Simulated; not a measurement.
# Sn2Ge62 defect cell: relaxing cell and atoms, part 3 of 3

The task, for Sn2Ge62 defect cell: 3 runs in a chain (relaxing cell and atoms).

DFT PBEsol, scalar-relativistic, plane waves, PAW, and further levels as typed in the inputs. Earlier steps stand in the parts before.

## 4. Relaxing cell and atoms

Against the reference cell of the series, the lattice is replaced; atoms are rattled by 0.01 Å.

input.yaml reads:

```yaml
crystal:
  lattice:
    - [11.3512698, 0.0, 0.0]
    - [0.0, 11.3512698, 0.0]
    - [0.0, 0.0, 11.3512698]
  atoms:
    - { symbol: Sn, position: [0.0003887032, 0.7497085171, 0.252141409] }
    - { symbol: Sn, position: [-0.0002220828, 9.65617e-05, 0.5013941005] }
    - { symbol: Ge, position: [-0.0008009962, -0.0005212075, 0.0001652707] }
    - { symbol: Ge, position: [-0.0002906018, 0.2489492236, 0.2498195123] }
    - { symbol: Ge, position: [0.2496838865, 0.0005316336, 0.24853339] }
    - { symbol: Ge, position: [0.2493831712, 0.2510143279, 0.0016362319] }
    - { symbol: Ge, position: [0.1236687132, 0.125568084, 0.1241361249] }
    - { symbol: Ge, position: [0.1242451478, 0.3742319104, 0.374627788] }
    - { symbol: Ge, position: [0.3758778223, 0.1256276137, 0.3750521036] }
    - { symbol: Ge, position: [0.3746799381, 0.3750028973, 0.1249066797] }
    - { symbol: Ge, position: [0.0006986472, 0.2494436115, 0.7499945425] }
    - { symbol: Ge, position: [0.2499109636, -4.60813e-05, 0.7502195505] }
    - { symbol: Ge, position: [0.2501741304, 0.2511759465, 0.4999234662] }
    - { symbol: Ge, position: [0.1263756455, 0.1247305561, 0.6245791383] }
    - { symbol: Ge, position: [0.1250887462, 0.3753131266, 0.8752375174] }
    - { symbol: Ge, position: [0.3761381664, 0.1260037141, 0.8754355816] }
    - { symbol: Ge, position: [0.3747037016, 0.3749113629, 0.6262451453] }
    - { symbol: Ge, position: [0.0001949157, 0.498845263, -0.0006074785] }
    - { symbol: Ge, position: [0.2494912347, 0.5010150448, 0.249905593] }
    - { symbol: Ge, position: [0.2519910607, 0.7505784546, 0.0001099497] }
    - { symbol: Ge, position: [0.1246161628, 0.6258564498, 0.1247879434] }
    - { symbol: Ge, position: [0.1242739813, 0.8755005015, 0.3750112396] }
    - { symbol: Ge, position: [0.3760475134, 0.6249351673, 0.372480733] }
    - { symbol: Ge, position: [0.3756953992, 0.8733457878, 0.1263555806] }
    - { symbol: Ge, position: [0.0016045471, 0.499623803, 0.4989739457] }
    - { symbol: Ge, position: [-0.0012307645, 0.7507687727, 0.7498219422] }
    - { symbol: Ge, position: [0.2494728696, 0.4997855573, 0.7518398952] }
    - { symbol: Ge, position: [0.2503056216, 0.7506569547, 0.5006844235] }
    - { symbol: Ge, position: [0.125897187, 0.6259350068, 0.6243741084] }
    - { symbol: Ge, position: [0.1248104284, 0.8743298016, 0.8743734946] }
    - { symbol: Ge, position: [0.3760056212, 0.6245579741, 0.8749302709] }
    - { symbol: Ge, position: [0.3743896486, 0.8744772367, 0.6256944051] }
    - { symbol: Ge, position: [0.4996075946, -0.000424728, 0.0004348039] }
    - { symbol: Ge, position: [0.5004409087, 0.2506980916, 0.2501504364] }
    - { symbol: Ge, position: [0.7484550267, 0.0005552652, 0.2504390075] }
    - { symbol: Ge, position: [0.7508969372, 0.2492542961, 0.0022207274] }
    - { symbol: Ge, position: [0.6239143187, 0.1256404158, 0.1250404847] }
    - { symbol: Ge, position: [0.6245708563, 0.3757189789, 0.3747520717] }
    - { symbol: Ge, position: [0.8729424136, 0.1239716759, 0.3754031779] }
    - { symbol: Ge, position: [0.8769715553, 0.3736950718, 0.1249850719] }
    - { symbol: Ge, position: [0.5012780364, 0.0005346277, 0.4996690935] }
    - { symbol: Ge, position: [0.4987473432, 0.2484308793, 0.7493411259] }
    - { symbol: Ge, position: [0.7496754464, -0.0019813802, 0.7485079422] }
    - { symbol: Ge, position: [0.7502675018, 0.2496396946, 0.4993350254] }
    - { symbol: Ge, position: [0.6246409924, 0.1242841111, 0.6258171035] }
    - { symbol: Ge, position: [0.6264447318, 0.3768267697, 0.8756253026] }
    - { symbol: Ge, position: [0.8756582106, 0.1262889267, 0.8765315016] }
    - { symbol: Ge, position: [0.876290785, 0.3760679716, 0.6244408974] }
    - { symbol: Ge, position: [0.4985907317, 0.5007727354, -8.26625e-05] }
    - { symbol: Ge, position: [0.4999509561, 0.7492164571, 0.2488539155] }
    - { symbol: Ge, position: [0.7512352509, 0.5004097348, 0.2490617502] }
    - { symbol: Ge, position: [0.7503439444, 0.7502692211, 0.0004597279] }
    - { symbol: Ge, position: [0.6269674194, 0.6249694289, 0.1238727048] }
    - { symbol: Ge, position: [0.6250321926, 0.8744305865, 0.3754832656] }
    - { symbol: Ge, position: [0.8751854792, 0.6253052537, 0.3745004513] }
    - { symbol: Ge, position: [0.8753644339, 0.8745504855, 0.1254556841] }
    - { symbol: Ge, position: [0.4997348269, 0.4990147301, 0.5004391787] }
    - { symbol: Ge, position: [0.4993779605, 0.7512719996, 0.7503902262] }
    - { symbol: Ge, position: [0.750412029, 0.5000892806, 0.7499477134] }
    - { symbol: Ge, position: [0.7478974178, 0.7510766818, 0.4992829771] }
    - { symbol: Ge, position: [0.6258424272, 0.6244374986, 0.6248739115] }
    - { symbol: Ge, position: [0.624802498, 0.8740851286, 0.8748487314] }
    - { symbol: Ge, position: [0.8754196413, 0.624635126, 0.8738863948] }
    - { symbol: Ge, position: [0.8744950208, 0.8752200787, 0.6260106377] }
scf:
  occupations: { method: gaussian, width: 0.05 }
output:
  forces: true
  stress: false
  eigenvalues: true
hamiltonian:
  xc: r2scan
relax:
  f_tol: 0.01
  max_steps: 80
  cell: { stress_tol: 0.03, fix: [a, b, angles] }
kpoints:
  mp_grid: { grid: [2, 2, 2] }
```

Started as:

```console
dft run input.yaml --threads 8 --pin off --max-ram 16384MiB --backend cpu --events-out ev --progress --plain --runs-dir out
```

Standard output:

```text
Warning: RAYON_NUM_THREADS=8 ignored (pool sized by the plan → 8); use --threads N
[... 10 set-up lines as earlier in the session ...]
Crystal: 64 atoms, lattice volume = 1462.626 Å³
Basis set: ecut = 500 eV, 37193 PW (Γ), exchange–correlation on 360×360×360 points (64 copies of the dense FFT grid, shifted against one another)
Bands: 538, of which v1, the nominal top of the filled ones, is band 448 counted from 1 (447 counted from 0)
[... 2 set-up lines as earlier in the session ...]
k-points: 8
[... 10 set-up lines as earlier in the session ...]
SCF iter   1: F=—  HF=-278855.290110 eV  |F-HF|=—  |Δ(HF+E_count)|=         —  Δρ=6.66e-3  dr2=2.13e-1  dr2_τ=1.55e-1  ethr=1.77e-3  ⟨swp⟩=6.0  Hψ=15131  notcnv=0  defer=10
preconditioner: auto → Resta (q_TF=auto, 2.514 Å⁻¹)  ε∞=2.6  [insulator: Δε(μ)=0.286 eV  Ē_g=23.288 eV  σ=0.050 eV  W_gap=1.00  n_scr=388 (ndim 8)  ℏωp=29.1 eV  f_vac=0.076  D(μ)=0.00/eV (n_scr^D=0)  ε∞_Penn≈2.6]
SCF iter   2: F=—  HF=-278855.607016 eV  |F-HF|=—  |Δ(HF+E_count)|=   3.17e-1  Δρ=1.56e-3  dr2=1.40e-2  dr2_τ=8.22e-4  ethr=2.38e-5  ⟨swp⟩=2.0  Hψ=8591  notcnv=0  defer=665
SCF iter   3: F=—  HF=-278855.607089 eV  |F-HF|=—  |Δ(HF+E_count)|=   7.24e-5  Δρ=1.16e-3  dr2=6.22e-3  dr2_τ=7.55e-5  ethr=1.56e-6  ⟨swp⟩=2.0  Hψ=7186  notcnv=0  defer=665
SCF iter   4: F=—  HF=-278855.608469 eV  |F-HF|=—  |Δ(HF+E_count)|=   1.38e-3  Δρ=7.40e-5  dr2=4.35e-4  dr2_τ=2.45e-6  ethr=6.94e-7  ⟨swp⟩=2.0  Hψ=4663  notcnv=0  defer=665
SCF iter   5: F=—  HF=-278855.608378 eV  |F-HF|=—  |Δ(HF+E_count)|=   9.09e-5  Δρ=3.05e-5  dr2=4.96e-5  dr2_τ=3.56e-7  ethr=4.85e-8  ⟨swp⟩=2.0  Hψ=7223  notcnv=0  defer=665
SCF iter   6: F=—  HF=-278855.608539 eV  |F-HF|=—  |Δ(HF+E_count)|=   1.60e-4  Δρ=1.33e-5  dr2=2.57e-6  dr2_τ=3.65e-8  ethr=5.54e-9  ⟨swp⟩=2.0  Hψ=7223  notcnv=0  defer=665
SCF iter   7: F=—  HF=-278855.608540 eV  |F-HF|=—  |Δ(HF+E_count)|=   9.40e-7  Δρ=5.37e-6  dr2=3.66e-7  dr2_τ=5.95e-9  ethr=2.86e-10  ⟨swp⟩=2.0  Hψ=6671  notcnv=0  defer=665
SCF iter   8: F=-278855.608540 eV  HF=-278855.608540 eV  |F-HF|=1.05e-8  |Δ(HF+E_count)|=   3.05e-8  Δρ=1.09e-6  dr2=1.96e-8  dr2_τ=4.12e-10  ethr=1.12e-11  ⟨swp⟩=11.6  Hψ=21941  notcnv=0
SCF 1 converged in 8 iterations: F = -278855.608540 eV  dr2 = 1.96e-8
relax step   1: F+E_penalty+E_count = -278855.60853980 eV  Δ(F+E_penalty+E_count) = +0.000e0 eV  max|allowed force component| = 2.098e0 eV/Å  Δτ_max = 0.0000 Å  P = +1.276 GPa  Ω = 1462.626 Å³  fix = [a, b, alpha, beta, gamma]  reactions: a +1.277, b +1.274 GPa; alpha +0.078, beta +0.004, gamma -0.073 GPa/rad  (8 SCF iters, dr2 threshold 1.00e-7 eV, accepted)
[... 14 lines left out ...]
relax step   2: F+E_penalty+E_count = -278856.46352493 eV  Δ(F+E_penalty+E_count) = -8.550e-1 eV  max|allowed force component| = 3.605e-1 eV/Å  Δτ_max = 0.1966 Å  P = +0.137 GPa  Ω = 1479.736 Å³  energy of the carried Pulay correction = -5.210e-3 eV  fix = [a, b, alpha, beta, gamma]  reactions: a +0.466, b +0.453 GPa; alpha -0.002, beta -0.003, gamma -0.006 GPa/rad  (7 SCF iters, dr2 threshold 6.40e-6 eV, accepted)
[... 23 lines left out ...]
relax step   4: F+E_penalty+E_count = -278856.56414898 eV  Δ(F+E_penalty+E_count) = -1.332e-3 eV  max|allowed force component| = 1.756e-2 eV/Å  Δτ_max = 0.0098 Å  P = +0.433 GPa  Ω = 1474.023 Å³  energy of the carried Pulay correction = -3.477e-3 eV  fix = [a, b, alpha, beta, gamma]  reactions: a +0.660, b +0.640 GPa; alpha +0.012, beta +0.000, gamma +0.000 GPa/rad  (6 SCF iters, dr2 threshold 2.81e-7 eV, accepted)
[... 20 lines left out ...]
relax step   6: F+E_penalty+E_count = -278856.56770561 eV  Δ(F+E_penalty+E_count) = -3.486e-3 eV  max|allowed force component| = 1.235e-3 eV/Å  Δτ_max = 0.0000 Å  P = +0.435 GPa  Ω = 1474.008 Å³  fix = [a, b, alpha, beta, gamma]  reactions: a +0.662, b +0.641 GPa; alpha +0.011, beta +0.000, gamma +0.000 GPa/rad  stress off target by 2.71e-3 GPa on what of the cell is left free  SCF on the basis re-selected at this cell (its energy is not comparable with the rows above)  (6 SCF iters)
[... 1 line left out ...]
SCF converged after 6 iterations
Free energy (F): -278856.567706 eV
Harris-Foulkes:  -278856.567706 eV  (|F-HF|=5.82e-11)
Internal energy: -278856.567639 eV  (E = F + TS)
E sigma→0 (E₀):  -278856.567672 eV
Entropy (-TS):   -0.000067 eV (-0.001 meV/atom)
Fermi energy:    8.478779 eV
--- Per-component energies (eV) ---
  E_band       = -10136.348210
  E_kinetic    = 7260.495331
  E_local      = -155977.747932  (includes V_loc(G=0)·N_el)
  E_nonlocal   = 25976.742387
  E_hartree    = 68851.643841
  E_xc         = -5033.491547
  E_vxc        = -4419.373158  (∫ρ·V_xc dr)
  E_paw        = -134441.446037  (= ΣΔE_a)
  E_vpaw       = -20929.387371  (= ΣTr[D̂ρ^β])
  E_aug_tail   = 0.000997  (compensation charges beyond the density's cutoff)
  E_vtau       = 249.633883  (kinetic-family band-sum trace: ∫τ·v_τ [+ j·A + Jᵃ·Aᵃ] dr)
  E_ewald      = -85426.917841
  E_core_change = -65.846837  (= ΣΔE_core)
  E_smearing   = -0.000067  (= −TS)
  E_closure    = 0.000000  (closes the sum)
  Σ components = -278856.567706   (vs F -278856.567706, Δ=0.00e0)
--- Forces (eV/Å), atoms counted from 1 ---
  atom   1  Sn    -0.00108345     0.00114844     0.00100924
  atom   2  Sn    -0.00108897    -0.00109474    -0.00099730
  atom   3  Ge     0.00001645    -0.00024777     0.00002586
  atom   4  Ge     0.00004577     0.00003672     0.00023413
  atom   5  Ge     0.00020390     0.00043197    -0.00043096
  atom   6  Ge    -0.00005149     0.00008306    -0.00011077
  atom   7  Ge    -0.00019504     0.00005424    -0.00005551
  atom   8  Ge     0.00023270    -0.00002665    -0.00001362
  atom   9  Ge    -0.00008597     0.00005505     0.00020532
  atom  10  Ge     0.00027708    -0.00008528     0.00025246
  atom  11  Ge     0.00014290    -0.00020984    -0.00030466
  atom  12  Ge    -0.00012221     0.00037462     0.00006958
  atom  13  Ge    -0.00016552     0.00010422     0.00036900
  atom  14  Ge     0.00035345    -0.00009137     0.00005025
  atom  15  Ge     0.00012533    -0.00002862     0.00002474
  atom  16  Ge     0.00027502    -0.00025465     0.00004229
  atom  17  Ge     0.00028081     0.00005516    -0.00031136
  atom  18  Ge     0.00020847     0.00028873     0.00025792
  atom  19  Ge    -0.00012512    -0.00010675    -0.00035472
  atom  20  Ge    -0.00012715    -0.00042205    -0.00007796
  atom  21  Ge     0.00033639     0.00004772     0.00003103
  atom  22  Ge     0.00123449     0.00000810    -0.00001620
  atom  23  Ge    -0.00008605    -0.00001438    -0.00021119
  atom  24  Ge    -0.00013631    -0.00022400    -0.00000762
  atom  25  Ge     0.00011883    -0.00005030    -0.00024532
  atom  26  Ge     0.00003783     0.00027144     0.00002892
  atom  27  Ge    -0.00003324    -0.00012122     0.00009806
  atom  28  Ge     0.00016066    -0.00045986     0.00042494
  atom  29  Ge    -0.00022824    -0.00001890     0.00009268
  atom  30  Ge     0.00020465     0.00001900    -0.00000046
  atom  31  Ge     0.00025908     0.00026543    -0.00008504
  atom  32  Ge    -0.00013221     0.00024498    -0.00001714
  atom  33  Ge    -0.00002061     0.00051603     0.00020349
  atom  34  Ge    -0.00004397    -0.00020256    -0.00057893
  atom  35  Ge    -0.00010965    -0.00001264     0.00001592
  atom  36  Ge    -0.00013429    -0.00008682     0.00003360
  atom  37  Ge    -0.00001984    -0.00001170     0.00005107
  atom  38  Ge    -0.00000139     0.00000358    -0.00001625
  atom  39  Ge     0.00005963     0.00025536     0.00016750
  atom  40  Ge    -0.00023247    -0.00008150    -0.00031477
  atom  41  Ge     0.00023791    -0.00025546    -0.00023332
  atom  42  Ge    -0.00017490     0.00007579     0.00000707
  atom  43  Ge     0.00014885     0.00002948    -0.00002670
  atom  44  Ge     0.00011502    -0.00011735     0.00007895
  atom  45  Ge    -0.00008350     0.00002324     0.00007172
  atom  46  Ge     0.00032772    -0.00000047     0.00005150
  atom  47  Ge    -0.00014625     0.00030515     0.00008473
  atom  48  Ge    -0.00021399     0.00012737     0.00023096
  atom  49  Ge    -0.00022219     0.00002395    -0.00002064
  atom  50  Ge     0.00020159     0.00026411     0.00023375
  atom  51  Ge     0.00015703     0.00006554    -0.00004294
  atom  52  Ge     0.00010120    -0.00002447     0.00002954
  atom  53  Ge    -0.00001153    -0.00010316    -0.00001703
  atom  54  Ge    -0.00022577    -0.00000309    -0.00000903
  atom  55  Ge     0.00003101    -0.00023201    -0.00012532
  atom  56  Ge    -0.00003250    -0.00011138    -0.00024415
  atom  57  Ge    -0.00003855     0.00022516     0.00057127
  atom  58  Ge    -0.00004259    -0.00049570    -0.00019267
  atom  59  Ge    -0.00013602     0.00000620    -0.00005949
  atom  60  Ge    -0.00020969     0.00002042    -0.00001584
  atom  61  Ge     0.00003949     0.00000648     0.00000318
  atom  62  Ge    -0.00000614     0.00000617    -0.00001062
  atom  63  Ge    -0.00017615    -0.00030841    -0.00009603
  atom  64  Ge     0.00000475     0.00005953     0.00019136
  max |Σ_I F_I| component: 4.93e-6 eV/Å
--- Stress (GPa, compression-positive) ---
        0.661794      -0.000001      -0.000009
       -0.000001       0.641427      -0.010572
       -0.000009      -0.010572       0.002709
  P = ⅓ Tr σ = 0.4353 GPa (4.353 kbar)
--- Band table (eV; the first three rows and the last of 8) ---
[... 4 lines left out ...]
--- Relaxed structure (5 steps of the walk, 5 accepted, 1 SCFs on fresh bases) ---
  F+E_penalty+E_count = -278856.56770561 eV   max|allowed force component| = 1.235e-3 eV/Å   (the final SCF, on the basis selected at the relaxed cell)
  cell:  # Å, volume = 1474.0079 Å³
    - [11.3512698, 2.8526367259807064e-146, -2.286441491855556e-145]
    - [2.8526367259807064e-146, 11.3512698, 2.9163388800489224e-112]
    - [-2.286441491855556e-145, 2.9163388800489224e-112, 11.43960171712421]
  atoms:
    - { symbol: Sn, position: [4.990611552941464e-5, 0.7484261294112601, 0.2484701220302602] }
    - { symbol: Sn, position: [4.8707141958148964e-5, 0.0016001785159811474, 0.5016154894851877] }
    - { symbol: Ge, position: [-0.00023724777507853995, 0.0020205592094519045, -0.0018962579311768868] }
    - { symbol: Ge, position: [-0.000237153997907358, 0.25196099296223995, 0.24805112927426867] }
    - { symbol: Ge, position: [0.2543760507279597, 0.0019410843729926195, 0.2481431951847682] }
    - { symbol: Ge, position: [0.250162376311509, 0.24996297771843692, 8.707060113624485e-5] }
    - { symbol: Ge, position: [0.1249210730694639, 0.12497781481669351, 0.12507062578512412] }
    - { symbol: Ge, position: [0.12480386086366256, 0.37501484829935045, 0.37504351284158255] }
    - { symbol: Ge, position: [0.3762411899842813, 0.12614382843828278, 0.37513163659176774] }
    - { symbol: Ge, position: [0.3759958585243265, 0.3740126757690371, 0.1250950967345596] }
    - { symbol: Ge, position: [0.0004176656896344894, 0.25187186368950554, 0.7518891045245034] }
    - { symbol: Ge, position: [0.25199073666347804, 0.00026443568572144906, 0.7520330805865323] }
    - { symbol: Ge, position: [0.2519401804809862, 0.2520047035956861, 0.500332871160977] }
    - { symbol: Ge, position: [0.13152778730444825, 0.13220013506728787, 0.6322537950922522] }
    - { symbol: Ge, position: [0.1251261063773379, 0.3750144199484079, 0.8750430954160257] }
    - { symbol: Ge, position: [0.37600715447993466, 0.12496690869957863, 0.8760313426790391] }
    - { symbol: Ge, position: [0.3759954382004966, 0.3760160285112948, 0.6249941650102769] }
    - { symbol: Ge, position: [0.00041582604743739695, 0.49815406133296275, -0.0018018297135286526] }
    - { symbol: Ge, position: [0.2519383835810755, 0.4980253229860956, 0.24975273801510556] }
    - { symbol: Ge, position: [0.25199218527671097, 0.7497656919240172, -0.0019475621394495185] }
    - { symbol: Ge, position: [0.13152803080879288, 0.6178287501719071, 0.11782861733376859] }
    - { symbol: Ge, position: [0.13898868615280668, 0.8750133415791446, 0.3750433860434937] }
    - { symbol: Ge, position: [0.3762413709850061, 0.6238833519294701, 0.37495477197088256] }
    - { symbol: Ge, position: [0.3762591748392134, 0.8749384992188953, 0.12395682624106388] }
    - { symbol: Ge, position: [-0.00023893379956711896, 0.49806645204875416, 0.5020362114095649] }
    - { symbol: Ge, position: [-0.00023705540443956505, 0.7480066088222952, 0.751981259462178] }
    - { symbol: Ge, position: [0.2501615418945491, 0.5000673149224697, 0.7500001673529889] }
    - { symbol: Ge, position: [0.2543783746938643, 0.7480878988453056, 0.5019434947860228] }
    - { symbol: Ge, position: [0.12492162981486012, 0.6250504808775366, 0.6250135465269505] }
    - { symbol: Ge, position: [0.12482089979845738, 0.8750138392693894, 0.8750423415130084] }
    - { symbol: Ge, position: [0.3760084340475969, 0.6250608268184419, 0.8740563551848937] }
    - { symbol: Ge, position: [0.37625967445422626, 0.8750900405486074, 0.6261319670756973] }
    - { symbol: Ge, position: [0.5000095975233965, 5.263148437229069e-5, -0.00015493407796493544] }
    - { symbol: Ge, position: [0.5000131794433016, 0.2502329807523508, 0.25002131331793526] }
    - { symbol: Ge, position: [0.745770228679506, 0.0023130316608139826, 0.24764262983357946] }
    - { symbol: Ge, position: [0.7500505573268454, 0.25022501607125935, -0.00011014479432652823] }
    - { symbol: Ge, position: [0.6227933489125775, 0.12626342657830636, 0.12381617666408946] }
    - { symbol: Ge, position: [0.6231560724801694, 0.37501415510245867, 0.37504323540051554] }
    - { symbol: Ge, position: [0.8685817338860137, 0.13130086278496006, 0.36822354489204634] }
    - { symbol: Ge, position: [0.8751651332970859, 0.37613408436732954, 0.12412101590520948] }
    - { symbol: Ge, position: [0.5001211035892628, 7.270744339198715e-5, 0.5000802084704513] }
    - { symbol: Ge, position: [0.5001746441151749, 0.2500078620039084, 0.7500238906272443] }
    - { symbol: Ge, position: [0.7481498049172195, -0.00025829340731188034, 0.7518368562771386] }
    - { symbol: Ge, position: [0.7482089928459368, 0.2517411368872546, 0.49968303008795556] }
    - { symbol: Ge, position: [0.6251486245393658, 0.12485593951057207, 0.6248602941695699] }
    - { symbol: Ge, position: [0.6251246690917737, 0.37501403670617567, 0.8750418081760557] }
    - { symbol: Ge, position: [0.8751548409458663, 0.12599800625414315, 0.873988969303717] }
    - { symbol: Ge, position: [0.8751655628326375, 0.3738937079732754, 0.6259690643832883] }
    - { symbol: Ge, position: [0.5001753543093789, 0.5000178057503473, 6.256773320702335e-5] }
    - { symbol: Ge, position: [0.5001215440620342, 0.7499549746411268, 0.2500067424714166] }
    - { symbol: Ge, position: [0.7482062459873278, 0.4982892717791984, 0.25040239063402564] }
    - { symbol: Ge, position: [0.7481523295944785, 0.7502883567771172, -0.0017503134039404515] }
    - { symbol: Ge, position: [0.6251476706455642, 0.6251744081331939, 0.12522315046144492] }
    - { symbol: Ge, position: [0.6249061140696227, 0.8750140669850711, 0.3750434620743133] }
    - { symbol: Ge, position: [0.8685820190574526, 0.618726491463733, 0.381861727935347] }
    - { symbol: Ge, position: [0.868579392806578, 0.881746235553427, 0.11865650382999061] }
    - { symbol: Ge, position: [0.50001237706977, 0.4997937237893566, 0.500065590000854] }
    - { symbol: Ge, position: [0.5000107744433144, 0.7499745018870285, 0.7502416299702646] }
    - { symbol: Ge, position: [0.750049810343085, 0.4998059618260128, 0.7501961626218802] }
    - { symbol: Ge, position: [0.745772866659914, 0.7477160931883353, 0.5024430903494514] }
    - { symbol: Ge, position: [0.6227931816943337, 0.623765795253725, 0.6262672830118733] }
    - { symbol: Ge, position: [0.6231243740487723, 0.8750140297209501, 0.8750434526435289] }
    - { symbol: Ge, position: [0.8751556965089288, 0.6240302342295675, 0.8760979160641228] }
    - { symbol: Ge, position: [0.8685782585206988, 0.8682833595420464, 0.6314322988359853] }
```

It took 7.3 min on 8 threads of AMD EPYC 9R45 (Zen 5), shared host; peak memory 11 GiB.

Step by step:

```csv
step,E - E(step 1) (eV/cell),largest force component (eV/Å),pressure (GPa),volume (Å³)
1,0.0000,2.0985,1.28,1462.63
2,-0.8550,0.3605,0.14,1479.74
3,-0.9543,0.0670,0.48,1473.16
4,-0.9556,0.0176,0.43,1474.02
5,-0.9557,0.0013,0.43,1474.01
6,-0.9592,0.0012,0.44,1474.01
```

Step 1 is the start. Step 6 repeats the geometry before it on a plane-wave basis chosen anew for that cell, so its energy need not be comparable with the rows above.

|  | before | after | change |
| --- | --- | --- | --- |
| a (Å) | 11.351 | 11.351 | 0.0 % |
| b (Å) | 11.351 | 11.351 | 0.0 % |
| c (Å) | 11.351 | 11.440 | +0.8 % |
| volume (Å³/atom) | 22.85 | 23.03 | +0.8 % |
| shortest distance (Å) | 2.425 | 2.429 | +0.2 % |
| space group (0.01 Å) | P1 | P2 | changed |

## 5. The runs side by side

The summary covers parts 1 to 3.

| step | level | energy above the lowest (eV) | gap on the mesh (eV) | time |
| --- | --- | --- | --- | --- |
| 2 | PBEsol | n/a | 0.00 | 4.2 min |
| 3 | r2SCAN | 0.000 | 0.19 | 6.1 min |
| 4 | r2SCAN | 0.027 | 0.22 | 7.3 min |

Energies compare only among runs of one formula, size, charge, level and basis; each such set counts from its lowest member.

The rows set the runs side by side; convergence of the settings was not tested in this session.
